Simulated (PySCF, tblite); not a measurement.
# C₉H₁₄F₆O₄S₂: electronic excitations, NMR shifts

Wanted: electronic excitations, NMR shifts for C₉H₁₄F₆O₄S₂ (`CC(C)(C)S(=O)(=O)CCS(=O)(=O)C(C(F)(F)F)C(F)(F)F`).

Programs: tblite 0.8.0 and PySCF 2.14.0, with routines of our own; each step states its level. All values are computed. Atoms count from 0.

## Step 1: The system as given

35 atoms, charge 0, multiplicity 1; geometry from: force field, distance geometry or constructed start.

## Step 2: Geometry optimisation with GFN2-xTB

Job settings and geometry (Å):

```
{"job": {"kind": "relax", "xc": "GFN2-xTB", "basis": "xTB"}, "charge": 0, "multiplicity": 1}
C     -3.933600     1.025500    -1.057000
C     -3.053700     0.143400    -0.171700
C     -3.455100     0.340100     1.301600
C     -3.240400    -1.323600    -0.571000
S     -1.308900     0.646000    -0.420500
O     -1.014000     0.466600    -1.832300
O     -1.120600     1.936100     0.216000
C     -0.313300    -0.522500     0.486200
C      1.103600    -0.036100     0.735100
S      2.102500    -0.012100    -0.746300
O      1.900700    -1.287300    -1.410300
O      1.822400     1.215100    -1.461300
C      3.788300     0.087800    -0.283100
C      4.300500    -1.228500     0.156200
F      5.557900    -1.124000     0.638800
F      3.547800    -1.770200     1.146700
F      4.361900    -2.119400    -0.849400
C      3.978100     1.053800     0.809400
F      5.292000     1.285200     1.043300
F      3.445200     0.636900     1.976800
F      3.432600     2.262800     0.537300
H     -3.693000     0.904500    -2.115900
H     -3.807600     2.092700    -0.805500
H     -5.002700     0.775600    -0.931200
H     -4.516800     0.095200     1.449900
H     -2.886800    -0.291600     1.981100
H     -3.318900     1.383300     1.617900
H     -4.292700    -1.623300    -0.486900
H     -2.917300    -1.506800    -1.598400
H     -2.663800    -1.998900     0.084700
H     -0.329700    -1.473300    -0.059500
H     -0.801100    -0.669400     1.454100
H      1.569100    -0.728700     1.432800
H      1.118600     0.967900     1.172800
H      4.342500     0.416500    -1.180300
```

Run with:

```sh
$ OMP_NUM_THREADS=1 python large_run.py task.json out
```

The driver reads the jobs from task.json and runs them one after another.

Standard output:

```text
step      E/eV     max force
  0   -2109.65465    4.742
  1   -2110.02416    1.667
  2   -2110.11704    0.740
  3   -2110.18414    0.860
  4   -2110.22357    0.647
  5   -2110.25525    0.353
  6   -2110.27867    0.379
  7   -2110.29080    0.343
  8   -2110.30034    0.174
  9   -2110.30733    0.133
 10   -2110.31206    0.165
 11   -2110.31911    0.182
 12   -2110.32666    0.164
 13   -2110.33409    0.160
 14   -2110.34018    0.165
 15   -2110.34599    0.194
 16   -2110.35199    0.180
 17   -2110.35749    0.140
 18   -2110.36137    0.114
 19   -2110.36406    0.114
 20   -2110.36673    0.122
 21   -2110.37009    0.153
 22   -2110.37374    0.119
 23   -2110.37705    0.111
 24   -2110.38001    0.122
 25   -2110.38309    0.101
 26   -2110.38655    0.115
 27   -2110.39006    0.102
 28   -2110.39325    0.112
 29   -2110.39608    0.111
 30   -2110.39855    0.101
 31   -2110.40037    0.064
 32   -2110.40104    0.052
 33   -2110.40212    0.045
 34   -2110.40250    0.050
 35   -2110.40360    0.058
 36   -2110.40443    0.108
 37   -2110.40523    0.076
 38   -2110.40600    0.073
 39   -2110.40683    0.060
 40   -2110.40772    0.074
 41   -2110.40864    0.084
 42   -2110.40957    0.059
 43   -2110.41048    0.059
 44   -2110.41142    0.065
 45   -2110.41242    0.078
 46   -2110.41338    0.060
 47   -2110.41430    0.063
 48   -2110.41522    0.068
 49   -2110.41617    0.094
 50   -2110.41712    0.076
 51   -2110.41798    0.059
 52   -2110.41870    0.055
 53   -2110.41929    0.057
 54   -2110.41980    0.047
 55   -2110.42031    0.052
 56   -2110.42095    0.060
 57   -2110.42183    0.080
 58   -2110.42295    0.094
 59   -2110.42411    0.072
 60   -2110.42506    0.062
 61   -2110.42586    0.053
 62   -2110.42666    0.073
 63   -2110.42744    0.058
 64   -2110.42809    0.048
 65   -2110.42857    0.034
 66   -2110.42894    0.045
 67   -2110.42929    0.040
 68   -2110.42963    0.039
 69   -2110.42994    0.031
 70   -2110.43022    0.031
 71   -2110.43048    0.036
 72   -2110.43076    0.038
 73   -2110.43103    0.037
 74   -2110.43132    0.038
 75   -2110.43161    0.038
 76   -2110.43192    0.036
 77   -2110.43222    0.042
 78   -2110.43250    0.036
 79   -2110.43279    0.040
 80   -2110.43315    0.041
 81   -2110.43358    0.049
 82   -2110.43399    0.043
 83   -2110.43429    0.024
 84   -2110.43452    0.024
 85   -2110.43474    0.027
 86   -2110.43499    0.035
 87   -2110.43526    0.039
 88   -2110.43556    0.040
 89   -2110.43589    0.043
 90   -2110.43628    0.039
 91   -2110.43666    0.043
 92   -2110.43701    0.037
 93   -2110.43734    0.038
 94   -2110.43772    0.044
 95   -2110.43814    0.045
 96   -2110.43853    0.034
 97   -2110.43884    0.029
 98   -2110.43909    0.030
 99   -2110.43934    0.028
100   -2110.43961    0.032
101   -2110.43986    0.036
102   -2110.44005    0.030
103   -2110.44023    0.024
104   -2110.44046    0.027
105   -2110.44077    0.038
106   -2110.44116    0.049
107   -2110.44148    0.039
108   -2110.44170    0.025
109   -2110.44188    0.028
110   -2110.44210    0.037
111   -2110.44240    0.040
112   -2110.44271    0.030
113   -2110.44297    0.030
114   -2110.44323    0.035
115   -2110.44358    0.057
116   -2110.44409    0.061
117   -2110.44471    0.051
118   -2110.44530    0.041
119   -2110.44599    0.055
120   -2110.44692    0.075
121   -2110.44803    0.078
122   -2110.44903    0.055
123   -2110.44978    0.056
124   -2110.45040    0.061
125   -2110.45117    0.070
126   -2110.45210    0.064
127   -2110.45325    0.064
128   -2110.45436    0.073
129   -2110.45543    0.071
130   -2110.45685    0.082
131   -2110.45861    0.084
132   -2110.45994    0.080
133   -2110.46146    0.083
134   -2110.46228    0.128
135   -2110.46344    0.161
136   -2110.46568    0.063
137   -2110.46694    0.043
138   -2110.46917    0.065
139   -2110.47013    0.072
140   -2110.47232    0.090
141   -2110.47525    0.113
142   -2110.47899    0.156
143   -2110.48412    0.195
144   -2110.48952    0.213
145   -2110.49860    0.147
146   -2110.50513    0.153
147   -2110.50862    0.279
148   -2110.51468    0.134
149   -2110.51940    0.267
150   -2110.52147    0.328
151   -2110.52922    0.125
152   -2110.53276    0.099
153   -2110.53752    0.150
154   -2110.54256    0.087
155   -2110.54475    0.094
156   -2110.54826    0.083
157   -2110.55126    0.091
158   -2110.55510    0.121
159   -2110.56014    0.126
160   -2110.56596    0.267
161   -2110.57030    0.180
162   -2110.57479    0.161
163   -2110.58076    0.125
164   -2110.58484    0.115
165   -2110.59055    0.096
166   -2110.59374    0.088
167   -2110.59615    0.147
168   -2110.59891    0.096
169   -2110.60177    0.132
170   -2110.60386    0.084
171   -2110.60576    0.081
172   -2110.60786    0.071
173   -2110.61020    0.088
174   -2110.61247    0.077
175   -2110.61463    0.098
176   -2110.61672    0.097
177   -2110.61914    0.098
178   -2110.62164    0.082
179   -2110.62398    0.076
180   -2110.62576    0.073
181   -2110.62701    0.065
182   -2110.62795    0.051
183   -2110.62876    0.053
184   -2110.62941    0.042
185   -2110.62990    0.036
186   -2110.63033    0.028
187   -2110.63073    0.031
188   -2110.63105    0.036
189   -2110.63131    0.034
190   -2110.63155    0.033
191   -2110.63181    0.032
192   -2110.63208    0.041
193   -2110.63234    0.044
194   -2110.63260    0.039
195   -2110.63289    0.034
196   -2110.63319    0.031
197   -2110.63345    0.030
198   -2110.63368    0.027
199   -2110.63394    0.031
200   -2110.63428    0.048
201   -2110.63471    0.046
202   -2110.63515    0.047
203   -2110.63550    0.044
204   -2110.63576    0.031
205   -2110.63600    0.030
206   -2110.63625    0.026
207   -2110.63652    0.030
208   -2110.63683    0.033
209   -2110.63713    0.034
210   -2110.63737    0.025
211   -2110.63753    0.022
212   -2110.63763    0.018
```

Relaxation path:

```csv
step,energy from step 0 (eV),largest force (eV/Å)
0,0.0000,4.7426
1,-0.3695,1.6668
2,-0.4624,0.7404
3,-0.5295,0.8600
4,-0.5689,0.6467
5,-0.6006,0.3523
6,-0.6240,0.3792
7,-0.6362,0.3430
8,-0.6457,0.1736
26,-0.7319,0.1153
44,-0.7568,0.0646
62,-0.7720,0.0730
80,-0.7785,0.0414
98,-0.7844,0.0304
117,-0.7901,0.0506
135,-0.8088,0.1607
153,-0.8829,0.1499
171,-0.9511,0.0807
189,-0.9767,0.0337
208,-0.9822,0.0335
209,-0.9825,0.0341
210,-0.9827,0.0248
211,-0.9829,0.0214
212,-0.9830,0.0175
```

Distances of close pairs at the start and the end, largest changes first:

| bond | before (Å) | after (Å) | change (Å) |
| --- | --- | --- | --- |
| S9–C12 | 1.751 | 1.962 | +0.210 |
| S4–C7 | 1.783 | 1.844 | +0.061 |
| C8–S9 | 1.787 | 1.848 | +0.061 |
| C12–C17 | 1.471 | 1.510 | +0.040 |
| C12–C13 | 1.479 | 1.511 | +0.032 |
| S9–O11 | 1.448 | 1.420 | -0.028 |
| C1–S4 | 1.833 | 1.858 | +0.026 |
| C1–C2 | 1.540 | 1.515 | -0.025 |

The final coordinates are the input of the step that follows.

## Step 3: Infrared spectrum with GFN2-xTB

Job settings and geometry (Å):

```
{"job": {"kind": "ir", "xc": "GFN2-xTB", "basis": "xTB"}, "charge": 0, "multiplicity": 1}
C     -3.362709     0.678072    -1.376054
C     -2.770467    -0.080629    -0.202407
C     -3.741768    -0.233787     0.950186
C     -2.134065    -1.386611    -0.626216
S     -1.426495     1.051854     0.401763
O     -0.618422     1.515580    -0.710595
O     -2.012025     2.078519     1.220794
C     -0.176082     0.174836     1.435380
C      1.095901     0.902450     1.108060
S      1.480070     0.616440    -0.676308
O      0.808084    -0.526489    -1.213276
O      1.815917     1.753533    -1.456990
C      3.270657    -0.167737    -0.513353
C      3.157297    -1.630671    -0.153548
F      4.307457    -2.164337     0.290581
F      2.261206    -1.833196     0.833113
F      2.773698    -2.379029    -1.181145
C      4.188339     0.590933     0.415648
F      5.473710     0.528279     0.055105
F      4.131133     0.145142     1.684698
F      3.873865     1.891325     0.480849
H     -2.602445     0.816310    -2.140519
H     -3.705102     1.658629    -1.053270
H     -4.202329     0.131353    -1.800914
H     -4.600714    -0.826275     0.641673
H     -3.263880    -0.728786     1.792546
H     -4.085970     0.743694     1.277707
H     -2.826052    -1.943970    -1.254420
H     -1.227733    -1.198485    -1.197073
H     -1.888029    -2.006412     0.233289
H     -0.111597    -0.866199     1.135936
H     -0.455524     0.276526     2.480416
H      1.926730     0.537620     1.701202
H      0.988821     1.979429     1.210395
H      3.651664    -0.078378    -1.533033
```

Standard output:

```text
mode    cm-1     km/mol
  1      23.7      0.06
  2      39.1      2.22
  3      45.2      1.69
  4      56.0      0.74
  5      66.9      0.18
  6      92.6      1.53
  7      93.4      1.58
  8     117.9     13.79
  9     121.9      8.38
 10     139.3     45.10
 11     159.8      2.00
 12     171.8      1.37
 13     178.6     14.56
 14     184.0      9.15
 15     202.9      0.88
 16     217.2      4.56
 17     255.4     34.45
 18     257.6     13.89
 19     269.7     35.20
 20     273.6     24.69
 21     283.0      9.37
 22     292.2      6.44
 23     296.6     25.20
 24     309.9     11.50
 25     320.7      6.91
 26     327.4     25.60
 27     343.3      5.37
 28     362.2     44.21
 29     397.8      6.51
 30     416.3      3.94
 31     434.4    219.51
 32     452.4    105.74
 33     463.5     19.13
 34     476.4    137.84
 35     480.0     29.93
 36     483.5      5.78
 37     492.9     10.56
 38     496.6      3.81
 39     595.7     24.66
 40     607.7     79.28
 41     626.9     18.28
 42     653.9     31.73
 43     676.9    259.97
 44     711.6    120.93
 45     803.2     18.85
 46     839.7      2.91
 47     841.5     38.00
 48     853.1     51.20
 49     886.9     14.12
 50     968.4      0.50
 51     971.9      0.28
 52     974.3      1.53
 53     985.6    107.08
 54    1003.1      2.68
 55    1020.4    120.26
 56    1025.6      4.10
 57    1031.9      8.22
 58    1032.4     26.38
 59    1051.6     14.89
 60    1084.3    245.75
 61    1104.6    147.41
 62    1119.4    159.60
 63    1122.0    506.47
 64    1128.9    480.08
 65    1162.4    140.62
 66    1171.4    141.77
 67    1176.0     44.56
 68    1204.3     27.79
 69    1210.9      9.31
 70    1221.3    426.23
 71    1255.7      2.74
 72    1265.6     17.45
 73    1281.1     60.69
 74    1308.1    666.86
 75    1387.3     14.32
 76    1396.2     17.27
 77    1402.5     17.08
 78    1404.9     11.02
 79    1421.0      9.83
 80    1461.0      1.23
 81    1476.9      7.86
 82    1478.3      2.97
 83    1482.7      0.47
 84    1490.7      7.46
 85    1498.1     21.67
 86    2979.5      7.08
 87    3019.2      2.09
 88    3022.4      1.25
 89    3024.8      5.51
 90    3030.1      2.93
 91    3033.4     30.26
 92    3037.2      9.47
 93    3040.9     22.61
 94    3044.2     12.57
 95    3045.5      0.02
 96    3054.3      3.61
 97    3054.7      2.85
 98    3057.2      7.75
 99    3062.2      5.03
```

The strongest bands and the atoms that carry them (share of the mass-weighted mode):

| cm⁻¹ | km/mol | atoms |
| --- | --- | --- |
| 434 | 219.5 | S9 17 %, O11 14 %, O10 14 % |
| 677 | 260.0 | S4 40 %, C7 21 % |
| 1084 | 245.8 | O5 48 %, S4 25 %, O6 18 % |
| 1119 | 159.6 | C7 28 %, C8 27 % |
| 1122 | 506.5 | O10 16 %, C13 13 %, H34 12 %, C17 11 % |
| 1129 | 480.1 | C13 38 %, C17 13 % |
| 1221 | 426.2 | O6 42 %, S4 39 % |
| 1308 | 666.9 | S9 39 %, O11 28 %, O10 17 % |

## Step 4: Electronic excitations: TDA PBE0/6-31G*

The job, as its differences from that of step 3:

```diff
@@ -1,2 +1,2 @@
-{"job": {"kind": "ir", "xc": "GFN2-xTB", "basis": "xTB"}, "charge": 0, "multiplicity": 1}
+{"job": {"kind": "uv", "basis": "6-31G*", "grid": 1, "kgrid": 0, "vcut": 1.5, "nstates": 6, "ntriplets": 2, "tda": true, "delta": ["ip_vertical"], "pop": true, "xc": "PBE0"}, "charge": 0, "multiplicity": 1}
 C     -3.362709     0.678072    -1.376054
```

Method: TDA PBE0/6-31G*, vertical, gas phase, core orbitals frozen in the response, virtual orbitals cut by energy.

Standard output:

```text
start: PBE on a coarse grid of 30697 points
cycle   1  E = -2045.1542815018  dE =  4.503e+00  |g| = 2.149e+00  |ddm| = 6.182e+00
cycle   2  E = -2039.9508123363  dE =  5.203e+00  |g| = 5.557e+00  |ddm| = 7.853e+00
cycle   3  E = -2045.8194900443  dE = -5.869e+00  |g| = 9.087e-01  |ddm| = 6.913e+00
cycle   4  E = -2045.9918340532  dE = -1.723e-01  |g| = 3.753e-01  |ddm| = 1.380e+00
cycle   5  E = -2046.0132700434  dE = -2.144e-02  |g| = 1.937e-01  |ddm| = 4.426e-01
cycle   6  E = -2046.0202052921  dE = -6.935e-03  |g| = 6.471e-02  |ddm| = 2.252e-01
cycle   7  E = -2046.0209891247  dE = -7.838e-04  |g| = 1.892e-02  |ddm| = 6.958e-02
cycle   8  E = -2046.0210546461  dE = -6.552e-05  |g| = 6.679e-03  |ddm| = 2.284e-02
final grid: 133262 points
cycle   9  E = -2045.9678186204  dE = -1.074e-02  |g| = 1.443e-01  |ddm| = 5.514e-01
cycle  10  E = -2045.9602570958  dE =  7.562e-03  |g| = 2.456e-01  |ddm| = 3.408e-01
cycle  11  E = -2045.9718517418  dE = -1.159e-02  |g| = 2.196e-02  |ddm| = 2.284e-01
cycle  12  E = -2045.9719363129  dE = -8.457e-05  |g| = 5.872e-03  |ddm| = 2.265e-02
cycle  13  E = -2045.9719422624  dE = -5.949e-06  |g| = 2.535e-03  |ddm| = 6.400e-03
cycle  14  E = -2045.9719458487  dE = -3.586e-06  |g| = 1.105e-03  |ddm| = 3.110e-03
cycle  15  E = -2045.9719470352  dE = -1.186e-06  |g| = 1.791e-04  |ddm| = 1.094e-03
cycle  16  E = -2045.9719481111  dE = -1.076e-06  |g| = 6.349e-05  |ddm| = 2.382e-04
converged SCF energy = -2045.9719481111
Vertical ionisation energy (delta-SCF) = 9.6813 eV   <S^2> = 0.758

Static polarisability (au): isotropic 137.215, principal 117.754 122.343 171.550

Singlet excitations
state   eV       nm        f      main configurations
  1   7.2278    171.5   0.11544   H->L 0.89
  2   7.3951    167.7   0.06064   H->L+1 0.74, H->L+2 0.17
  3   7.5342    164.6   0.00650   H-1->L 0.77, H-3->L 0.08
  4   7.6935    161.2   0.00343   H-3->L 0.79
  5   7.8272    158.4   0.13187   H->L+2 0.64, H->L+1 0.14
  6   7.9215    156.5   0.02119   H-2->L 0.62, H-1->L+2 0.14

Triplet excitations (Tamm-Dancoff, eV): 5.9979 6.7734
```

Wall time 1.8 min (1 thread of Arm Neoverse V1, shared host); peak memory 0.66 GiB.

The orbitals next to the gap, with their largest atomic shares:

```
orbital     eV                         atoms
 HOMO−4  -9.25    O6 42 %, O10 14 %, O5 10 %
 HOMO−3  -9.11    O11 50 %, O10 36 %, S9 7 %
 HOMO−2  -8.91    O5 29 %, O6 27 %, O11 17 %
 HOMO−1  -8.41     O6 30 %, C1 15 %, O5 14 %
   HOMO  -8.01  O10 25 %, O11 21 %, C12 19 %
   LUMO   0.18     S9 29 %, C12 18 %, S4 6 %
 LUMO+1   0.76     S9 25 %, C1 14 %, C8 14 %
 LUMO+2   0.94     S4 20 %, C8 14 %, S9 13 %
 LUMO+3   1.70      S4 19 %, C7 11 %, C2 8 %
```

With each of the 6 states as a Gaussian band of 0.4 eV half-width at 1/e, the curve within the window shown has maxima at 165 nm (ε 8,600) L/(mol cm). Beyond the last state computed it falls off for lack of states. The curve at chosen wavelengths:

| nm | ε (L/mol/cm) |
| --- | --- |
| 151 | 2592 |
| 152 | 3312 |
| 154 | 4873 |
| 155 | 5635 |
| 157 | 6943 |
| 158 | 7443 |
| 160 | 8118 |
| 161 | 8318 |
| 163 | 8538 |
| 164 | 8592 |
| 165 | 8619 |
| 167 | 8578 |
| 168 | 8489 |
| 170 | 8111 |
| 171 | 7803 |
| 173 | 6949 |
| 174 | 6420 |
| 175 | 5844 |
| 177 | 4627 |
| 178 | 4023 |
| 180 | 2908 |
| 181 | 2418 |
| 183 | 1602 |
| 184 | 1277 |
| 186 | 780 |
| 187 | 598 |

Leading natural transition orbitals of singlet state 5: the hole lies on O10 24 %; O5, O6, O11 about 16 % each; C12 12 %; the particle on S4 22 %; C1, C7 about 13 % each; S9 6 %.

Leading natural transition orbitals of singlet state 1: the hole lies on O10 26 %; O5, O11 about 17 % each; C12 12 %; the particle on S9 24 %; C12 14 %; S4 9 %.

Further results of this job:

| property | computed |
| --- | --- |
| dipole moment (D) | 4.87 |
| polarisability (Å³) | 20.33 |
| HOMO–LUMO gap (eV) | 8.19 |
| −ε(HOMO) (eV) | 8.01 |

Orbitals, density, ELF and potential are computed afterwards from the orbital file.

Frontier orbitals at PBE0/6-31G*, with the share of their density that lies nearest to each atom:

| orbital | energy (eV) | lies on |
| --- | --- | --- |
| HOMO | -8.01 | O10, O11 about 23 % each; C12 18 %; O5 10 % |
| LUMO | 0.18 | S9 26 %; C12 17 % |

ELF in a plane through or near 9 of the atoms.

Ten even steps from ' ' (0.00) to '@' (1.00):
```
                                                        
                                                        
                                                        
                                ....                    
                                ====::                  
                    ......      ==**==    --            
          --++==  ::%%**--::--  ..==..  %%@@**          
          **%%%%====@@@@**##++==....  ++@@@@**          
          ****##++..@@%%**==::**::  ..++%%%%::          
          --##**..    ..::%%%%==    ======%%##::        
            ..    ..::  ..@@@@::    --++**@@@@**        
          --==..::**%%++  ++++  ----....**@@@@**        
        ..######==##%%**      --@@@@==    ++##..        
        ..##==##------::      ++@@@@++..                
          ++##--  ..          ..++==::::                
          ..::  ..==::              ....                
                ..::..                                  
                                                        
                                                        
                                                        
```
The map spans 16.1 Å across and 10.6 Å up, centred on the molecule. Atoms in the plane (x, y in Å): C2 (3.7, 0.3), C7 (0.1, 0.9), F14 (-4.4, -1.8), F19 (-4.2, 0.9), H24 (4.6, -0.4), H26 (4.0, 1.3), H29 (1.8, -1.6), H30 (0.1, -0.2), H32 (-2.0, 1.3).

On the surface of density 0.002 e/bohr³ the electrostatic potential runs from -1.67 V near O11 to 1.58 V near H31.

(Continued in part 2 of 2.)
